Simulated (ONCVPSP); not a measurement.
**Se: an ONCV potential and its near relatives**

One potential is built and tested. Then a few of its settings are changed, to learn what that costs or gains.

Method: ONCVPSP 4.0.1, LDA (Perdew-Wang 92), non-relativistic.

3 further runs of the same task are left out: 3 set aside as unsound or not needed.

### Step 1. The design

Typed settings, in words:

```json
{
  "element": "selenium (Se, Z = 34)",
  "type": "optimised norm-conserving Vanderbilt (ONCV)",
  "frozen core": "[Ar] 3d10",
  "valence charge": "6",
  "reference configuration": "4s2 4p4",
  "partial waves": "4s: rc 1.50 bohr, ncon 4, nbas 8, qcut 3.5 1/bohr, 1 projector; 4p: rc 1.80 bohr, ncon 5, nbas 8, qcut 4.4 1/bohr, 2 projectors, debl 3.3 Ha",
  "local potential": "polynomial inside 1.20 bohr (lpopt 5, dvloc0 4 Ha)",
  "core correction": "not asked for"
}
```

### Step 2. Generation of the first potential

Se.dat

```
# ATOM AND REFERENCE CONFIGURATION
# atsym  z   nc   nv     iexc    psfile
  Se 34.00    6    2  -001012      upf
#
#   n    l    f
    1    0    2.00
    2    0    2.00
    2    1    6.00
    3    0    2.00
    3    1    6.00
    3    2   10.00
    4    0    2.00
    4    1    4.00
#
# PSEUDOPOTENTIAL AND OPTIMIZATION
# lmax
    1
#
#   l,   rc,      ep,       ncon, nbas, qcut
    0    1.50    0.00    4    8    3.50
    1    1.80    0.00    5    8    4.40
#
# LOCAL POTENTIAL
# lloc, lpopt,  rc(5),   dvloc0
    4    5    1.20    4.00
#
# VANDERBILT-KLEINMAN-BYLANDER PROJECTORs
# l, nproj, debl
    0    1    3.90
    1    2    3.30
#
# MODEL CORE CHARGE
# icmod, fcfact, rcfact
    0    0.00    0.00
#
# LOG DERIVATIVE ANALYSIS
# epsh1, epsh2, depsh
   -2.00    5.00    0.02
#
# OUTPUT GRID
# rlmax, drl
    6.00    0.01
#
# TEST CONFIGURATIONS
# ncnf
    4
# nvcnf
#   n    l    f
    2
    4    0    2.00
    4    1    3.00
#
    2
    4    0    2.00
    4    1    2.00
#
    2
    4    0    2.00
    4    1    1.00
#
    2
    4    0    1.00
    4    1    5.00
#
```

Command:

```bash
$ oncvpspnr.x < Se.dat > Se.out
```

What the program wrote to Se.out (without the consistency checks and plot data):

```text
ONCVPSP  (Optimized Norm-Conservinng Vanderbilt PSeudopotential)
scalar-relativistic version 4.0.1

#   n    l    f        energy (Ha)
    1    0    2.00    -4.5129977E+02
    2    0    2.00    -5.7311794E+01
    2    1    6.00    -5.1514307E+01
    3    0    2.00    -7.5469841E+00
    3    1    6.00    -5.5533260E+00
    3    2   10.00    -2.0112047E+00
    4    0    2.00    -6.2116918E-01
    4    1    4.00    -2.4577344E-01

Reference configufation results
  iterations    24
  all-electron total energy (Ha)   -2.39809637D+03

Begin loop to  construct optimized pseudo wave functions
and semi-local pseudopoentials for all angular momenta

Calculating optimized projector #   1

 for l=   0

    Fraction of norm inside rc  0.343672
    Optimizing pswf for qcut=   3.49 a_B^-1,  ecut=   6.08 Ha
    Residual kinetic energy error=  2.07D-02 Ha

    Energy error per electron        Cutoff
         Ha          eV             Ha
         0.01000     0.27211        7.70
         0.00100     0.02721       56.44
         0.00010     0.00272       75.18
         0.00001     0.00027       87.43

   Wellstate for l =  1  n =  6
     eigenvalue =   3.0542
     asymptotic potential =   3.5542
     half-point radius =  3.2993

Calculating optimized projector #   1

 for l=   1

    Fraction of norm inside rc  0.337347
    Optimizing pswf for qcut=   4.40 a_B^-1,  ecut=   9.70 Ha
    Residual kinetic energy error=  1.45D-03 Ha

    Energy error per electron        Cutoff
         Ha          eV             Ha
         0.01000     0.27211        3.07
         0.00100     0.02721       10.78
         0.00010     0.00272       42.50
         0.00001     0.00027       55.45

Calculating optimized projector #   2

 for l=   1

    Fraction of norm inside rc  0.118298
    Optimizing pswf for qcut=   4.40 a_B^-1,  ecut=   9.70 Ha
    Residual kinetic energy error=  1.21D-02 Ha

    Energy error per electron        Cutoff
         Ha          eV             Ha
         0.01000     0.27211        9.99
         0.00100     0.02721       23.53
         0.00010     0.00272       68.94
         0.00001     0.00027       81.69

Construct Vanderbilt / Kleinmman-Bylander projectors

B matrix Hermiticity error, ll=   1
   1   2   -2.0174E-08

  Orthonormal projector coefficients  4.5669E+00  8.7112E-01

Pseudoatom total energy   -9.268370

Diagnostic tests using Vanderbilt-Kleinman-Bylander pseudopotentials
  1 or more projectors used as specified by nproj input data

   l    rcore       rmatch      e in        delta e   norm test  slope test

   0   1.5010595   1.5466349  -0.6211692   0.0000000   1.0000000   1.0000009

   1   1.8069050   1.8617665  -0.2457734   0.0000000   1.0000000   1.0000000
   1   1.8069050   1.8617665   3.0542266   0.0000001   1.0000000   1.0000000

 Testing for bound ghosts
   n   l    E NL Schr. Eq   E Basis Diag.   E Cutoff

   1   0       -0.621169       -0.614588     82.77

   2   1       -0.245773       -0.237030     92.19

 Testing for highly-localized positive-energy ghosts
       l    <radius>/rc     E Basis Diag.   E Cutoff

       0        0.766250        1.320511     82.77  WARNING - GHOST(+)

Test configuration 0

   n   l     f        eae           eps        diff
   1   0  2.0000 -451.29976589
   2   0  2.0000  -57.31179448
   2   1  6.0000  -51.51430678
   3   0  2.0000   -7.54698407
   3   1  6.0000   -5.55332598
   3   2 10.0000   -2.01120467
   4   0  2.0000   -0.62116918   -0.62116916    1.61D-08
   4   1  4.0000   -0.24577344   -0.24577344    0.00D+00

    Total energies and differences
      AE_ref= -2.39809637D+03  AE_tst= -2.39809637D+03  dif=  0.00D+00
      PS_ref= -9.26837045D+00  PS_tst= -9.26837045D+00  dif=  3.55D-15
      PSP excitation error= -3.55D-15

Test configuration 1

   n   l     f        eae           eps        diff
   1   0  2.0000 -451.69051647
   2   0  2.0000  -57.69925781
   2   1  6.0000  -51.90225354
   3   0  2.0000   -7.93272755
   3   1  6.0000   -5.93899537
   3   2 10.0000   -2.39616599
   4   0  2.0000   -0.97158241   -0.97108162    5.01D-04
   4   1  3.0000   -0.57312331   -0.57275452    3.69D-04

    Total energies and differences
      AE_ref= -2.39809637D+03  AE_tst= -2.39769107D+03  dif=  4.05D-01
      PS_ref= -9.26837045D+00  PS_tst= -8.86320627D+00  dif=  4.05D-01
      PSP excitation error=  1.38D-04

Test configuration 2

   n   l     f        eae           eps        diff
   1   0  2.0000 -452.15003990
   2   0  2.0000  -58.15230791
   2   1  6.0000  -52.35622467
   3   0  2.0000   -8.38213350
   3   1  6.0000   -6.38823062
   3   2 10.0000   -2.84403739
   4   0  2.0000   -1.36640514   -1.36444788    1.96D-03
   4   1  2.0000   -0.94367676   -0.94205641    1.62D-03

    Total energies and differences
      AE_ref= -2.39809637D+03  AE_tst= -2.39693581D+03  dif=  1.16D+00
      PS_ref= -9.26837045D+00  PS_tst= -8.10883349D+00  dif=  1.16D+00
      PSP excitation error=  1.03D-03

Test configuration 3

   n   l     f        eae           eps        diff
   1   0  2.0000 -452.66850676
   2   0  2.0000  -58.66064938
   2   1  6.0000  -52.86598587
   3   0  2.0000   -8.88451414
   3   1  6.0000   -6.89032138
   3   2 10.0000   -3.34403479
   4   0  2.0000   -1.79532373   -1.78998361    5.34D-03
   4   1  1.0000   -1.34787219   -1.34306412    4.81D-03

    Total energies and differences
      AE_ref= -2.39809637D+03  AE_tst= -2.39579252D+03  dif=  2.30D+00
      PS_ref= -9.26837045D+00  PS_tst= -6.96853219D+00  dif=  2.30D+00
      PSP excitation error=  4.01D-03

Test configuration 4

   n   l     f        eae           eps        diff
   1   0  2.0000 -451.35516031
   2   0  2.0000  -57.36629820
   2   1  6.0000  -51.56848469
   3   0  2.0000   -7.60209914
   3   1  6.0000   -5.60816810
   3   2 10.0000   -2.06503173
   4   0  1.0000   -0.64946426   -0.64911750    3.47D-04
   4   1  5.0000   -0.26690176   -0.26682713    7.46D-05

    Total energies and differences
      AE_ref= -2.39809637D+03  AE_tst= -2.39771734D+03  dif=  3.79D-01
      PS_ref= -9.26837045D+00  PS_tst= -8.88947632D+00  dif=  3.79D-01
      PSP excitation error=  1.34D-04
```

The banner says scalar-relativistic, but this is the non-relativistic program.

Wall time 2.2 s (1 thread, shared host).

All-electron and pseudo partial waves u(r) = r·R(r), from the program's wave files:

```
r (bohr)    4s AE   4s PS
   0.090   0.1606  0.0289
   0.180   0.1865  0.0565
   0.270  -0.1147  0.0846
   0.360  -0.3445  0.1180
   0.450  -0.4036  0.1609
   0.540  -0.3269  0.2130
   0.630  -0.1736  0.2703
   0.720   0.0097  0.3294
   0.810   0.1930  0.3908
   0.900   0.3594  0.4587
   0.990   0.5006  0.5356
   1.080   0.6142  0.6180
   1.170   0.7008  0.6962
   1.260   0.7627  0.7596
   1.350   0.8029  0.8021
   1.440   0.8246  0.8246
   1.530   0.8311  0.8311
   1.620   0.8253  0.8253
   1.710   0.8098  0.8098
   1.800   0.7868  0.7868
   1.890   0.7582  0.7582
   1.980   0.7257  0.7257
   2.070   0.6906  0.6906
   2.160   0.6539  0.6539
   2.250   0.6165  0.6165
   2.340   0.5792  0.5792
```

### Step 3. Transferability, from the output's test configurations

Excitation and ionisation energies from 4s2 4p4, with the error of the potential.

| valence configuration | charge | ΔE all-electron (eV) | error AE − PS (meV) |
| --- | --- | --- | --- |
| 4s2 4p3 | +1 | 11.029 | +3.8 |
| 4s2 4p2 | +2 | 31.581 | +28 |
| 4s2 4p1 | +3 | 62.691 | +109 |
| 4s1 4p5 | 0 | 10.314 | +3.6 |

### Step 4. Scattering by logarithmic derivatives

Taken from the files of the generation run. The phase is arctan(r·R′/R) of the radial function R, unwrapped, with energies in Ha. A pole is an energy at which the radial function vanishes at the test radius. The pseudo phase is shifted by a multiple of π to meet the all-electron one at the reference energy. Levels narrower than the energy grid can be missing from the poles. The last column is the largest difference on the grid between −0.5 and +0.5 Ha.

```tsv
channel	radius (bohr)	reference (Ha)	poles AE	poles PS	window around the reference with phases within 0.05 rad (Ha)	largest difference near zero (rad)
s	1.52	-0.62	2.98	1.12, 4.21	below 0.6	0.029
p	1.83	-0.25	1.83	1.83	below 4.6	0.000
```

Phases (rad) along the scan:

```
E (Ha)    s AE    s PS    p AE    p PS
 -1.98   0.622   0.588   1.063   1.061
 -1.62   0.326   0.294   0.939   0.937
 -1.26  -0.084  -0.102   0.720   0.718
 -0.90  -0.509  -0.513   0.302   0.300
 -0.54  -0.834  -0.834  -0.350  -0.351
 -0.18  -1.048  -1.054  -0.880  -0.880
  0.18  -1.189  -1.209  -1.165  -1.165
  0.54  -1.287  -1.329  -1.322  -1.322
  0.90  -1.358  -1.452  -1.421  -1.421
  1.26  -1.413  -1.735  -1.490  -1.490
  1.62  -1.456  -4.169  -1.543  -1.544
  1.98  -1.492  -4.465  -1.589  -1.589
  2.34  -1.524  -4.548  -1.631  -1.631
  2.70  -1.551  -4.597  -1.673  -1.673
  3.06  -1.576  -4.632  -1.720  -1.720
  3.42  -1.600  -4.661  -1.777  -1.778
  3.78  -1.623  -4.686  -1.855  -1.856
  4.14  -1.646  -4.708  -1.975  -1.981
  4.50  -1.670  -4.730  -2.196  -2.223
  4.86  -1.696  -4.751  -2.676  -2.788
```

### Step 5. Plane-wave cutoff and ghosts

Read off the output, the cutoffs (Ha) at which the residual kinetic energy of the hardest occupied pseudo-wave falls to 1 and 0.1 mHa per electron: 56 Ha and 75 Ha.

The program's own ghost test: no bound ghost flagged; GHOST(+) flagged for s at 35.9 eV.

Cutoff (Ha) at which the first wave of each channel reaches a given error (Ha per electron):

```
  error     s     p
1.0e-02   7.7   3.1
3.2e-03  19.8   7.7
1.0e-03  56.4  10.8
3.2e-04  68.5  21.9
1.0e-04  75.2  42.5
3.2e-05  80.6  50.2
1.0e-05  87.4  55.4
```

### Step 6. Variant: p: nproj 2 → 3; local potential polynomial inside 1.20 bohr (lpopt 5, dvloc0 0 Ha)

Se.dat, as its differences from that of step 2:

```diff
@@ -24,3 +24,3 @@
 # lloc, lpopt,  rc(5),   dvloc0
-    4    5    1.20    4.00
+    4    5    1.20    0.00
 #
@@ -29,3 +29,3 @@
     0    1    3.90
-    1    2    3.30
+    1    3    3.30
 #
```

Command:

```bash
$ oncvpspnr.x < Se.dat > Se.out
```

Output in Se.out (without the consistency checks and plot data):

```text
ONCVPSP  (Optimized Norm-Conservinng Vanderbilt PSeudopotential)
scalar-relativistic version 4.0.1

[... all-electron levels as in step 2 ...]

Begin loop to  construct optimized pseudo wave functions
and semi-local pseudopoentials for all angular momenta

Calculating optimized projector #   1

 for l=   0

    Fraction of norm inside rc  0.343672
    Optimizing pswf for qcut=   3.49 a_B^-1,  ecut=   6.08 Ha
    Residual kinetic energy error=  2.07D-02 Ha

    Energy error per electron        Cutoff
         Ha          eV             Ha
         0.01000     0.27211        7.70
         0.00100     0.02721       56.44
         0.00010     0.00272       75.18
         0.00001     0.00027       87.43

   Wellstate for l =  1  n =  6
     eigenvalue =   3.0542
     asymptotic potential =   3.5542
     half-point radius =  3.2993

   Wellstate for l =  1  n =  7
     eigenvalue =   6.3542
     asymptotic potential =   6.8542
     half-point radius =  3.1001

Calculating optimized projector #   1

 for l=   1

    Fraction of norm inside rc  0.337347
    Optimizing pswf for qcut=   4.40 a_B^-1,  ecut=   9.70 Ha
    Residual kinetic energy error=  1.45D-03 Ha

    Energy error per electron        Cutoff
         Ha          eV             Ha
         0.01000     0.27211        3.07
         0.00100     0.02721       10.78
         0.00010     0.00272       42.50
         0.00001     0.00027       55.45

Calculating optimized projector #   2

 for l=   1

    Fraction of norm inside rc  0.118298
    Optimizing pswf for qcut=   4.40 a_B^-1,  ecut=   9.70 Ha
    Residual kinetic energy error=  1.21D-02 Ha

    Energy error per electron        Cutoff
         Ha          eV             Ha
         0.01000     0.27211        9.99
         0.00100     0.02721       23.53
         0.00010     0.00272       68.94
         0.00001     0.00027       81.69

Calculating optimized projector #   3

 for l=   1

    Fraction of norm inside rc  0.119767
    Optimizing pswf for qcut=   4.40 a_B^-1,  ecut=   9.70 Ha
    Residual kinetic energy error=  9.10D-02 Ha

    Energy error per electron        Cutoff
         Ha          eV             Ha
         0.01000     0.27211       29.15
         0.00100     0.02721       87.61
         0.00010     0.00272      101.86
         0.00001     0.00027      110.80

Construct Vanderbilt / Kleinmman-Bylander projectors

B matrix Hermiticity error, ll=   1
   1   2   -2.0174E-08
   1   3    1.1618E-07
   2   3    3.7371E-08

  Orthonormal projector coefficients  2.9565E+01  5.6323E+00  9.0486E-01

Pseudoatom total energy   -9.268370

Diagnostic tests using Vanderbilt-Kleinman-Bylander pseudopotentials
  1 or more projectors used as specified by nproj input data

   l    rcore       rmatch      e in        delta e   norm test  slope test

   0   1.5010595   1.5466349  -0.6211692   0.0000000   0.9999999   1.0000009

   1   1.8069050   1.8617665  -0.2457734   0.0000000   1.0000000   1.0000000
   1   1.8069050   1.8617665   3.0542266   0.0000001   1.0000000   1.0000000
   1   1.8069050   1.8617665   6.3542266   0.0000001   1.0000000   1.0000000

 Testing for bound ghosts
   n   l    E NL Schr. Eq   E Basis Diag.   E Cutoff

   1   0       -0.621169       -0.614598     82.77

   2   1       -0.245773       -0.237031    120.53

 Testing for highly-localized positive-energy ghosts
       l    <radius>/rc     E Basis Diag.   E Cutoff

       0        0.306236       -0.533596     82.77  WARNING - GHOST(+)

       1        0.817761       11.238191    120.53  WARNING - GHOST(+)

       1        0.822023       57.732627    120.53  WARNING - GHOST(+)

       1        0.921584      101.468912    120.53  WARNING - GHOST(+)

Test configuration 0

   n   l     f        eae           eps        diff
   1   0  2.0000 -451.29976589
   2   0  2.0000  -57.31179448
   2   1  6.0000  -51.51430678
   3   0  2.0000   -7.54698407
   3   1  6.0000   -5.55332598
   3   2 10.0000   -2.01120467
   4   0  2.0000   -0.62116918   -0.62116916    1.61D-08
   4   1  4.0000   -0.24577344   -0.24577344    0.00D+00

    Total energies and differences
      AE_ref= -2.39809637D+03  AE_tst= -2.39809637D+03  dif=  0.00D+00
      PS_ref= -9.26837030D+00  PS_tst= -9.26837030D+00  dif=  0.00D+00
      PSP excitation error=  0.00D+00

Test configuration 1

psatom: WARNING lschvkbb convergence error n,l,iter=   1   0  32
ea(ii),et,emin,emax -8.058873E-01 -8.864760E-01 -8.864760E-01 -8.864760E-01
run_config: WARNING for fully non-local PS atom, stg. 1
 WARNING no output for configuration 2

Test configuration 2

psatom: WARNING lschvkbb convergence error n,l,iter=   1   0  20
ea(ii),et,emin,emax -8.378602E-01 -9.216462E-01 -9.216462E-01 -9.216462E-01
run_config: WARNING for fully non-local PS atom, stg. 1
 WARNING no output for configuration 3

Test configuration 3

psatom: WARNING lschvkbb convergence error n,l,iter=   1   0  13
ea(ii),et,emin,emax -8.009809E-01 -8.810790E-01 -8.810790E-01 -8.810790E-01
run_config: WARNING for fully non-local PS atom, stg. 1
 WARNING no output for configuration 4

Test configuration 4

psatom: WARNING lschvkbb convergence error n,l,iter=   1   0  32
ea(ii),et,emin,emax -6.343076E-01 -6.977383E-01 -6.977383E-01 -6.977383E-01
run_config: WARNING for fully non-local PS atom, stg. 1
 WARNING no output for configuration 5
```

The banner says scalar-relativistic, but this is the non-relativistic program.

It took 2.3 s on 1 thread, shared host.

4 tests gave no usable energy difference (4s2 4p3; 4s2 4p2; 4s2 4p1; 4s1 4p5).


[end of part 1 of 2]
